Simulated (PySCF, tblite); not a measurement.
# C10H10Fe: changes of charge

Aim: compute the changes of charge of C10H10Fe.

Computed with tblite 0.8.0 and PySCF 2.14.0 and routines of our own; the level stands in each step. Atoms count from 0.

### Step 1. The starting structure

21 atoms, charge 0, multiplicity 1; geometry from: start built from the parent or by distance geometry.

### Step 2. Optimising the geometry with GFN2-xTB

What the job is given:

```
{"job": {"kind": "relax", "xc": "GFN2-xTB", "basis": "xTB"}, "charge": 0, "multiplicity": 1}
Fe     0.016600    -0.004400    -0.004900
C      1.200700     0.008400     1.615100
C      0.393500     1.147600     1.639000
C     -0.983400     0.732600     1.613700
C     -0.987700    -0.711600     1.646600
C      0.359400    -1.153400     1.628600
C      1.213200     0.006900    -1.648400
C      0.386400     1.163600    -1.631700
C     -0.971900     0.707600    -1.637300
C     -0.990600    -0.713900    -1.630500
C      0.367500    -1.156000    -1.643200
H      2.291700    -0.009700     1.619400
H      0.704000     2.192100     1.631800
H     -1.852700     1.358100     1.603000
H     -1.874300    -1.328600     1.614200
H      0.698000    -2.186000     1.639200
H      2.302800     0.007000    -1.614800
H      0.708200     2.178600    -1.620200
H     -1.863700     1.360400    -1.606600
H     -1.852900    -1.348000    -1.605700
H      0.703100    -2.175000    -1.611000
```

Command:

```sh
$ OMP_NUM_THREADS=1 python redox_run.py task.json out
```

The driver reads the jobs from task.json and runs them one after another.

The program printed:

```text
step      E/eV     max force
  0    -804.74580    1.408
  1    -804.82236    0.624
  2    -804.84478    0.325
  3    -804.86658    0.255
  4    -804.87387    0.196
  5    -804.88452    0.214
  6    -804.89957    0.305
  7    -804.92481    0.368
  8    -804.95120    0.360
  9    -804.97057    0.277
 10    -804.98453    0.246
 11    -805.00006    0.285
 12    -805.01565    0.282
 13    -805.02702    0.216
 14    -805.03289    0.208
 15    -805.03582    0.131
 16    -805.03769    0.091
 17    -805.03854    0.052
 18    -805.03891    0.052
 19    -805.03923    0.046
 20    -805.03961    0.056
 21    -805.03989    0.047
 22    -805.04003    0.024
 23    -805.04008    0.018
 24    -805.04013    0.018
 25    -805.04017    0.016
 26    -805.04020    0.012
 27    -805.04022    0.012
 28    -805.04023    0.009
```

The steps of the relaxation:

```csv
step,energy from step 0 (eV),largest force (eV/Å)
0,0.0000,1.4083
1,-0.0766,0.6235
2,-0.0990,0.3253
3,-0.1208,0.2550
4,-0.1281,0.1958
5,-0.1387,0.2143
6,-0.1538,0.3050
7,-0.1790,0.3676
8,-0.2054,0.3600
9,-0.2248,0.2767
10,-0.2387,0.2461
11,-0.2543,0.2853
12,-0.2699,0.2817
13,-0.2812,0.2162
14,-0.2871,0.2079
15,-0.2900,0.1309
16,-0.2919,0.0909
17,-0.2927,0.0521
18,-0.2931,0.0523
19,-0.2934,0.0457
20,-0.2938,0.0556
21,-0.2941,0.0468
22,-0.2942,0.0237
23,-0.2943,0.0180
24,-0.2943,0.0179
25,-0.2944,0.0162
26,-0.2944,0.0122
27,-0.2944,0.0122
28,-0.2944,0.0093
```

Distances of close pairs at the start and the end, largest changes first:

```csv
bond,before (Å),after (Å),change (Å)
Fe0–C1,2.007,2.160,+0.153
Fe0–C5,2.026,2.159,+0.132
Fe0–C10,2.033,2.159,+0.126
Fe0–C6,2.033,2.158,+0.125
Fe0–C8,2.037,2.159,+0.122
Fe0–C7,2.037,2.158,+0.121
Fe0–C9,2.040,2.159,+0.119
Fe0–C3,2.040,2.158,+0.117
```

The next job starts from the end point, and lists it.

### Step 3. Vibrational analysis with GFN2-xTB

What the job is given:

```
{"job": {"kind": "ir", "xc": "GFN2-xTB", "basis": "xTB"}, "charge": 0, "multiplicity": 1}
Fe     0.000091     0.003143    -0.000669
C      1.199797    -0.000315     1.795699
C      0.374794     1.147509     1.791872
C     -0.971723     0.717255     1.788665
C     -0.978941    -0.696316     1.790282
C      0.363240    -1.139785     1.794300
C      1.202044     0.000839    -1.793400
C      0.371606     1.144869    -1.793435
C     -0.973077     0.708956    -1.793530
C     -0.973949    -0.704500    -1.793028
C      0.370302    -1.142092    -1.792801
H      2.274565    -0.006060     1.861818
H      0.711901     2.168586     1.851320
H     -1.838019     1.353580     1.847381
H     -1.852091    -1.323496     1.848920
H      0.690758    -2.163600     1.856278
H      2.277153     0.000281    -1.852502
H      0.704432     2.167024    -1.853144
H     -1.842349     1.341363    -1.853561
H     -1.843943    -1.336277    -1.852358
H      0.701303    -2.164882    -1.851823
```

The program printed:

```text
mode    cm-1     km/mol
  1      12.8      0.00
  2      91.7      0.00
  3      91.9      0.00
  4     135.4      0.00
  5     221.7      0.00
  6     221.8      0.00
  7     310.8      7.37
  8     370.7      9.96
  9     370.9      9.89
 10     520.0      0.00
 11     520.0      0.00
 12     527.7      0.00
 13     527.7      0.00
 14     760.4      6.26
 15     767.3      0.00
 16     771.3      0.00
 17     771.3      0.00
 18     774.5      0.00
 19     774.9      0.00
 20     781.9      0.00
 21     781.9      0.00
 22     789.7     11.71
 23     790.1     11.68
 24     817.6      0.01
 25     817.7      0.01
 26     827.9      0.00
 27     828.1      0.00
 28    1031.4      0.03
 29    1031.6      0.01
 30    1032.8     11.08
 31    1033.0     11.09
 32    1060.2      0.00
 33    1060.4      0.00
 34    1066.4      0.00
 35    1066.5      0.01
 36    1165.2      0.00
 37    1171.6     17.26
 38    1209.6      0.00
 39    1209.8      0.01
 40    1343.6      0.00
 41    1343.6      0.00
 42    1370.9      0.00
 43    1371.0      0.00
 44    1408.7     16.10
 45    1408.9     15.88
 46    1410.2      0.11
 47    1410.4      0.04
 48    3101.1      0.12
 49    3101.7      0.35
 50    3105.6      0.16
 51    3106.1      0.24
 52    3117.9    109.16
 53    3118.5     54.58
 54    3119.2    132.96
 55    3119.5     10.29
 56    3124.2      0.93
 57    3125.5     19.55
ZPE 420.624  H(298)-E 450.432  G(298)-E 332.645 kJ/mol  S 395.06 J/(mol K)
```

The strongest bands and the atoms that carry them (share of the mass-weighted mode):

```csv
cm⁻¹,km/mol,atoms
790,11.7,"H13 16 %, H18 16 %, H15 13 %, H20 12 %"
1172,17.3,
1409,16.1,"C8 11 %, C10 10 %"
1409,15.9,
3118,109.2,"H12 33 %, H14 28 %, H11 18 %"
3118,54.6,"H19 31 %, H16 28 %, H18 14 %, H17 13 %"
3119,133.0,"H13 21 %, H15 19 %, H11 18 %, H20 15 %"
3126,19.6,"H13 13 %, H14 12 %, H17 11 %"
```

### Step 4. Single point (C₁₀H₁₀Fe): M06/ma-def2-SVP

Geometry: PBE0-D3(BJ)/def2-SVP.

What the job is given:

```
{"job": {"kind": "sp", "xc": "M06", "basis": "ma-def2-SVP", "grid": 3}, "charge": 0, "multiplicity": 1}
Fe     0.000321     0.001711     0.000374
C      1.211434    -0.000304     1.638148
C      0.376095     1.155187     1.635854
C     -0.980919     0.717968     1.634323
C     -0.984428    -0.707779     1.635260
C      0.370408    -1.151654     1.637345
C      1.212814     0.001082    -1.637397
C      0.374985     1.154611    -1.636754
C     -0.980939     0.714428    -1.636074
C     -0.981281    -0.711200    -1.635850
C      0.374426    -1.152037    -1.636375
H      2.300191    -0.003008     1.619510
H      0.715138     2.189793     1.615236
H     -1.860150     1.359983     1.611914
H     -1.866789    -1.345515     1.613711
H      0.704361    -2.187940     1.618152
H      2.301558     0.000811    -1.617774
H      0.711723     2.189982    -1.616711
H     -1.861608     1.354517    -1.614996
H     -1.862252    -1.350867    -1.614579
H      0.710647    -2.187569    -1.616088
```

The program printed:

```text
coarse grid: 83976 points
cycle   1  E = -1637.0486201054  dE =  1.397e+01  |g| = 5.784e+00  |ddm| = 2.327e+01
cycle   2  E = -1590.0290592439  dE =  4.702e+01  |g| = 1.333e+01  |ddm| = 4.071e+02
cycle   3  E = -1637.0721837162  dE = -4.704e+01  |g| = 7.005e+00  |ddm| = 3.511e+02
cycle   4  E = -1645.5725914894  dE = -8.500e+00  |g| = 4.927e+00  |ddm| = 5.563e+01
cycle   5  E = -1645.5390720940  dE =  3.352e-02  |g| = 5.073e+00  |ddm| = 9.436e+00
cycle   6  E = -1645.3812408638  dE =  1.578e-01  |g| = 5.140e+00  |ddm| = 3.084e-01
cycle   7  E = -1645.3590005211  dE =  2.224e-02  |g| = 5.070e+00  |ddm| = 3.513e+00
cycle   8  E = -1647.5524842825  dE = -2.193e+00  |g| = 3.896e+00  |ddm| = 5.032e+00
cycle   9  E = -1648.7753737381  dE = -1.223e+00  |g| = 2.843e+00  |ddm| = 4.514e+00
cycle  10  E = -1642.4335809304  dE =  6.342e+00  |g| = 5.557e+00  |ddm| = 3.935e+02
cycle  11  E = -1649.8652113776  dE = -7.432e+00  |g| = 9.796e-01  |ddm| = 3.943e+02
cycle  12  E = -1649.9985621801  dE = -1.334e-01  |g| = 3.021e-01  |ddm| = 2.838e+00
cycle  13  E = -1650.0051501301  dE = -6.588e-03  |g| = 2.818e-01  |ddm| = 1.134e+00
cycle  14  E = -1650.0158345804  dE = -1.068e-02  |g| = 8.771e-02  |ddm| = 7.799e-01
cycle  15  E = -1650.0170417837  dE = -1.207e-03  |g| = 1.837e-02  |ddm| = 4.213e-01
cycle  16  E = -1650.0170988598  dE = -5.708e-05  |g| = 4.950e-03  |ddm| = 5.422e-02
cycle  17  E = -1650.0171041641  dE = -5.304e-06  |g| = 1.500e-03  |ddm| = 1.693e-02
final grid: 260168 points
cycle  18  E = -1650.0185415238  dE = -8.207e-06  |g| = 4.226e-03  |ddm| = 1.333e-01
cycle  19  E = -1650.0184850230  dE =  5.650e-05  |g| = 2.004e-02  |ddm| = 1.012e-01
cycle  20  E = -1650.0185419941  dE = -5.697e-05  |g| = 3.944e-03  |ddm| = 8.845e-02
cycle  21  E = -1650.0185448892  dE = -2.895e-06  |g| = 3.326e-04  |ddm| = 1.437e-02
cycle  22  E = -1650.0185449128  dE = -2.359e-08  |g| = 1.093e-04  |ddm| = 1.825e-03
cycle  23  E = -1650.0185449155  dE = -2.769e-09  |g| = 3.928e-05  |ddm| = 7.324e-04
converged SCF energy = -1650.0185449155
```

Run time: 84 s. Hardware: 1 thread of Intel Xeon 6975P-C, shared host; peak memory 1.3 GiB.

### Step 5. Optimising the geometry with GFN2-xTB

This step treats C₁₀H₁₀Fe+ (doublet).

What the job is given:

```
{"job": {"kind": "relax", "xc": "GFN2-xTB", "basis": "xTB"}, "charge": 1, "multiplicity": 2}
Fe     0.014200    -0.002200    -0.005700
C      1.192000     0.008200     1.739000
C      0.395200     1.145700     1.720700
C     -0.983000     0.739100     1.635200
C     -0.990300    -0.708800     1.670100
C      0.355800    -1.147800     1.713800
C      1.205100     0.007900    -1.772200
C      0.386100     1.161300    -1.714900
C     -0.972800     0.711000    -1.659800
C     -0.991700    -0.714400    -1.653300
C      0.366700    -1.151100    -1.727000
H      2.284400    -0.012400     1.774600
H      0.713900     2.188700     1.726000
H     -1.849100     1.369500     1.612300
H     -1.876400    -1.327100     1.626300
H      0.697900    -2.180600     1.738500
H      2.296000     0.007700    -1.769900
H      0.713900     2.175500    -1.716700
H     -1.862700     1.367000    -1.617600
H     -1.852200    -1.351500    -1.616700
H      0.708000    -2.169600    -1.707500
```

The program printed:

```text
step      E/eV     max force
  0    -793.38025    1.558
  1    -793.45609    0.625
  2    -793.47748    0.281
  3    -793.49728    0.256
  4    -793.50433    0.200
  5    -793.51306    0.198
  6    -793.52625    0.268
  7    -793.55172    0.406
  8    -793.58188    0.440
  9    -793.60461    0.420
 10    -793.61976    0.376
 11    -793.63190    0.301
 12    -793.64237    0.271
 13    -793.65085    0.180
 14    -793.65522    0.104
 15    -793.65736    0.091
 16    -793.65914    0.103
 17    -793.66045    0.068
 18    -793.66109    0.055
 19    -793.66141    0.047
 20    -793.66167    0.041
 21    -793.66188    0.036
 22    -793.66199    0.021
 23    -793.66204    0.015
 24    -793.66207    0.018
 25    -793.66212    0.021
 26    -793.66216    0.019
 27    -793.66219    0.013
 28    -793.66222    0.012
 29    -793.66224    0.013
 30    -793.66227    0.011
 31    -793.66228    0.007
```

Along the way:

```csv
step,energy from step 0 (eV),largest force (eV/Å)
0,0.0000,1.5585
1,-0.0758,0.6250
2,-0.0972,0.2807
3,-0.1170,0.2563
4,-0.1241,0.2001
5,-0.1328,0.1980
6,-0.1460,0.2685
7,-0.1715,0.4060
8,-0.2016,0.4402
9,-0.2244,0.4195
10,-0.2395,0.3755
11,-0.2516,0.3006
12,-0.2621,0.2706
13,-0.2706,0.1803
14,-0.2750,0.1038
15,-0.2771,0.0910
16,-0.2789,0.1026
17,-0.2802,0.0683
18,-0.2808,0.0553
19,-0.2812,0.0472
20,-0.2814,0.0408
21,-0.2816,0.0365
22,-0.2817,0.0208
23,-0.2818,0.0152
24,-0.2818,0.0178
25,-0.2819,0.0206
26,-0.2819,0.0185
27,-0.2819,0.0134
28,-0.2820,0.0124
29,-0.2820,0.0133
30,-0.2820,0.0108
31,-0.2820,0.0073
```

Distances of close pairs at the start and the end, largest changes first:

```csv
bond,before (Å),after (Å),change (Å)
Fe0–C8,2.054,2.183,+0.129
Fe0–C9,2.058,2.184,+0.126
Fe0–C3,2.058,2.183,+0.125
Fe0–C5,2.094,2.202,+0.107
Fe0–C1,2.105,2.212,+0.107
Fe0–C4,2.078,2.184,+0.106
Fe0–C10,2.099,2.202,+0.102
Fe0–C7,2.101,2.200,+0.099
```

The end geometry stands in the next job.

### Step 6. Infrared spectrum with GFN2-xTB

What the job is given:

```
{"job": {"kind": "ir", "xc": "GFN2-xTB", "basis": "xTB"}, "charge": 1, "multiplicity": 2}
Fe     0.020968     0.004708    -0.000737
C      1.199009    -0.000423     1.871523
C      0.376454     1.150351     1.844757
C     -0.972507     0.723436     1.805427
C     -0.982756    -0.692334     1.808956
C      0.359651    -1.139050     1.849642
C      1.202076     0.001695    -1.870111
C      0.372108     1.147176    -1.847211
C     -0.973965     0.711415    -1.810567
C     -0.975141    -0.704244    -1.810513
C      0.370146    -1.142275    -1.847395
H      2.270244    -0.008286     1.978530
H      0.713297     2.169060     1.931911
H     -1.838443     1.360747     1.859493
H     -1.857425    -1.317094     1.866353
H      0.682047    -2.162128     1.940500
H      2.273584     0.000954    -1.973065
H      0.702266     2.168081    -1.933315
H     -1.843782     1.342764    -1.868125
H     -1.845701    -1.334633    -1.868112
H      0.698696    -2.163808    -1.932852
```

The program printed:

```text
mode    cm-1     km/mol
  1       3.8      0.01
  2      65.6      1.22
  3      66.3      1.20
  4     153.1      0.00
  5     214.5      0.08
  6     214.7      0.02
  7     299.9     11.53
  8     300.5     11.43
  9     334.9     13.27
 10     482.4      0.00
 11     483.7      0.00
 12     502.8      0.01
 13     505.5      0.01
 14     766.1      0.00
 15     766.1      0.02
 16     775.3     40.80
 17     780.5      0.38
 18     782.2      0.01
 19     782.4      0.00
 20     807.6      0.03
 21     807.7      0.08
 22     815.7      9.84
 23     815.9      9.65
 24     837.6      0.00
 25     837.9      0.01
 26     839.0      0.02
 27     839.2      0.02
 28    1024.0     18.17
 29    1024.1     17.88
 30    1024.3      1.09
 31    1024.3      1.15
 32    1048.7      0.01
 33    1049.4      0.01
 34    1057.3      0.01
 35    1057.5      0.02
 36    1158.3      0.00
 37    1165.9      0.20
 38    1191.7      0.03
 39    1192.0      0.01
 40    1303.6      0.00
 41    1304.8      0.00
 42    1348.7      0.00
 43    1350.4      0.00
 44    1389.4      0.52
 45    1389.4      0.52
 46    1392.4      0.00
 47    1392.4      0.00
 48    3116.6      0.03
 49    3116.9      0.02
 50    3118.4      0.04
 51    3118.9      0.05
 52    3130.9      0.03
 53    3131.4      0.02
 54    3133.2      0.00
 55    3133.4      0.01
 56    3134.4      0.11
 57    3137.1      2.36
ZPE 418.937  H(298)-E 449.526  G(298)-E 323.075 kJ/mol  S 424.12 J/(mol K)
```

The strongest bands and the atoms that carry them (share of the mass-weighted mode):

```csv
cm⁻¹,km/mol,atoms
300,11.5,Fe0 55 %
300,11.4,Fe0 55 %
335,13.3,Fe0 69 %
775,40.8,"H16 11 %, H20 10 %, H17 10 %"
816,9.8,"H12 17 %, H17 15 %, H14 12 %, H19 12 %"
816,9.7,"H13 17 %, H18 15 %, H11 15 %, H16 13 %"
1024,18.2,"H20 20 %, H18 20 %"
1024,17.9,"H19 23 %, H16 16 %, H17 13 %"
```

### Step 7. Single point (C10H10Fe): M06/ma-def2-SVP

Geometry: PBE0-D3(BJ)/def2-SVP, that of another charge or spin state.

What the job is given:

```
{"job": {"kind": "sp", "xc": "M06", "basis": "ma-def2-SVP", "grid": 3}, "charge": 0, "multiplicity": 1}
Fe    -0.002085     0.003936    -0.000460
C      1.202683    -0.000421     1.761993
C      0.377742     1.153263     1.717496
C     -0.980490     0.724463     1.655781
C     -0.987033    -0.704961     1.658772
C      0.366789    -1.146090     1.722546
C      1.204666     0.002106    -1.761241
C      0.374618     1.152274    -1.719956
C     -0.981820     0.717790    -1.658545
C     -0.982312    -0.711674    -1.658558
C      0.373589    -1.147170    -1.720175
H      2.292828    -0.005696     1.774695
H      0.725042     2.186384     1.709415
H     -1.856501     1.371453     1.621180
H     -1.868898    -1.344053     1.625808
H      0.704226    -2.182512     1.717501
H      2.294825     0.001558    -1.772900
H      0.717398     2.186924    -1.713183
H     -1.860585     1.361140    -1.625961
H     -1.861540    -1.354379    -1.625515
H      0.715525    -2.182106    -1.712662
```

The program printed:

```text
coarse grid: 83976 points
cycle   1  E = -1636.7545828964  dE =  1.416e+01  |g| = 5.667e+00  |ddm| = 2.214e+01
cycle   2  E = -1586.3841287397  dE =  5.037e+01  |g| = 1.328e+01  |ddm| = 3.972e+02
cycle   3  E = -1636.6610679519  dE = -5.028e+01  |g| = 6.967e+00  |ddm| = 3.366e+02
cycle   4  E = -1645.1927860603  dE = -8.532e+00  |g| = 5.023e+00  |ddm| = 6.044e+01
cycle   5  E = -1645.2738465547  dE = -8.106e-02  |g| = 5.102e+00  |ddm| = 9.652e+00
cycle   6  E = -1645.4893173316  dE = -2.155e-01  |g| = 5.015e+00  |ddm| = 5.086e-01
cycle   7  E = -1646.4994734949  dE = -1.010e+00  |g| = 4.490e+00  |ddm| = 2.458e+00
cycle   8  E = -1646.7897721885  dE = -2.903e-01  |g| = 4.247e+00  |ddm| = 4.457e+00
cycle   9  E = -1648.3799960429  dE = -1.590e+00  |g| = 3.224e+00  |ddm| = 4.910e+00
cycle  10  E = -1640.5733140885  dE =  7.807e+00  |g| = 5.510e+00  |ddm| = 7.944e+01
cycle  11  E = -1649.4950814143  dE = -8.922e+00  |g| = 1.848e+00  |ddm| = 8.002e+01
cycle  12  E = -1649.7912016422  dE = -2.961e-01  |g| = 1.203e+00  |ddm| = 2.267e+00
cycle  13  E = -1649.7147644896  dE =  7.644e-02  |g| = 1.399e+00  |ddm| = 1.437e+00
cycle  14  E = -1649.8908314824  dE = -1.761e-01  |g| = 8.764e-01  |ddm| = 1.366e+00
cycle  15  E = -1650.0068709969  dE = -1.160e-01  |g| = 1.930e-01  |ddm| = 2.052e+00
cycle  16  E = -1650.0120781678  dE = -5.207e-03  |g| = 3.871e-02  |ddm| = 1.008e+00
cycle  17  E = -1650.0122203348  dE = -1.422e-04  |g| = 2.619e-02  |ddm| = 2.490e-01
cycle  18  E = -1650.0123745170  dE = -1.542e-04  |g| = 6.275e-03  |ddm| = 1.156e-01
cycle  19  E = -1650.0123848197  dE = -1.030e-05  |g| = 1.209e-03  |ddm| = 3.137e-02
cycle  20  E = -1650.0123852029  dE = -3.833e-07  |g| = 6.014e-04  |ddm| = 1.490e-02
final grid: 260168 points
cycle  21  E = -1650.0138221592  dE = -1.064e-05  |g| = 1.620e-03  |ddm| = 1.319e-01
cycle  22  E = -1650.0138198363  dE =  2.323e-06  |g| = 4.302e-03  |ddm| = 2.458e-02
cycle  23  E = -1650.0138214130  dE = -1.577e-06  |g| = 2.975e-03  |ddm| = 2.554e-02
cycle  24  E = -1650.0138228085  dE = -1.396e-06  |g| = 1.956e-04  |ddm| = 9.522e-03
cycle  25  E = -1650.0138228149  dE = -6.385e-09  |g| = 1.141e-04  |ddm| = 1.242e-03
cycle  26  E = -1650.0138228176  dE = -2.664e-09  |g| = 4.575e-05  |ddm| = 5.477e-04
converged SCF energy = -1650.0138228176
```

Run time: 92 s. Hardware: 1 thread of Intel Xeon 6975P-C, shared host; peak memory 1.3 GiB.

### Step 8. Single point (C10H10Fe+ (doublet)): M06/ma-def2-SVP

Geometry: PBE0-D3(BJ)/def2-SVP.

Settings changed since step 7:

```diff
@@ -1,2 +1,2 @@
-{"job": {"kind": "sp", "xc": "M06", "basis": "ma-def2-SVP", "grid": 3}, "charge": 0, "multiplicity": 1}
+{"job": {"kind": "sp", "xc": "M06", "basis": "ma-def2-SVP", "grid": 3}, "charge": 1, "multiplicity": 2}
 Fe    -0.002085     0.003936    -0.000460
```

The program printed:

```text
final grid: 260168 points
cycle   1  E = -1649.7705815337  dE = -5.089e-10  |g| = 2.209e-05  |ddm| = 1.470e-04
converged SCF energy = -1649.7705815337
```

Wall time 20 min (1 thread of Intel Xeon 6975P-C, shared host); peak memory 1.3 GiB.

### Step 9. Single point (C10H10Fe): M06/ma-def2-SVP in acetonitrile

Geometry: PBE0-D3(BJ)/def2-SVP.

What the job is given:

```
{"job": {"kind": "sp", "xc": "M06", "basis": "ma-def2-SVP", "grid": 3, "solvent": "acetonitrile"}, "charge": 0, "multiplicity": 1}
Fe     0.000321     0.001711     0.000374
C      1.211434    -0.000304     1.638148
C      0.376095     1.155187     1.635854
C     -0.980919     0.717968     1.634323
C     -0.984428    -0.707779     1.635260
C      0.370408    -1.151654     1.637345
C      1.212814     0.001082    -1.637397
C      0.374985     1.154611    -1.636754
C     -0.980939     0.714428    -1.636074
C     -0.981281    -0.711200    -1.635850
C      0.374426    -1.152037    -1.636375
H      2.300191    -0.003008     1.619510
H      0.715138     2.189793     1.615236
H     -1.860150     1.359983     1.611914
H     -1.866789    -1.345515     1.613711
H      0.704361    -2.187940     1.618152
H      2.301558     0.000811    -1.617774
H      0.711723     2.189982    -1.616711
H     -1.861608     1.354517    -1.614996
H     -1.862252    -1.350867    -1.614579
H      0.710647    -2.187569    -1.616088
```

The program printed:

```text
final grid: 260168 points
cycle   1  E = -1650.0238837099  dE = -4.212e-04  |g| = 2.196e-02  |ddm| = 1.400e+00
cycle   2  E = -1650.0236887219  dE =  1.950e-04  |g| = 4.286e-02  |ddm| = 4.158e-01
cycle   3  E = -1650.0237252517  dE = -3.653e-05  |g| = 4.423e-02  |ddm| = 2.761e-01
cycle   4  E = -1650.0240163543  dE = -2.911e-04  |g| = 1.543e-03  |ddm| = 1.746e-01
cycle   5  E = -1650.0240168914  dE = -5.371e-07  |g| = 6.989e-04  |ddm| = 1.522e-02
cycle   6  E = -1650.0240169965  dE = -1.050e-07  |g| = 2.735e-04  |ddm| = 1.280e-02
cycle   7  E = -1650.0240170091  dE = -1.260e-08  |g| = 1.868e-05  |ddm| = 1.430e-03
cycle   8  E = -1650.0240170091  dE = -6.548e-11  |g| = 8.237e-06  |ddm| = 1.281e-04
converged SCF energy = -1650.0240170091
```

Wall time 64 s (1 thread of Intel Xeon 6975P-C, shared host); peak memory 1.3 GiB.

[end of part 1 of 2]
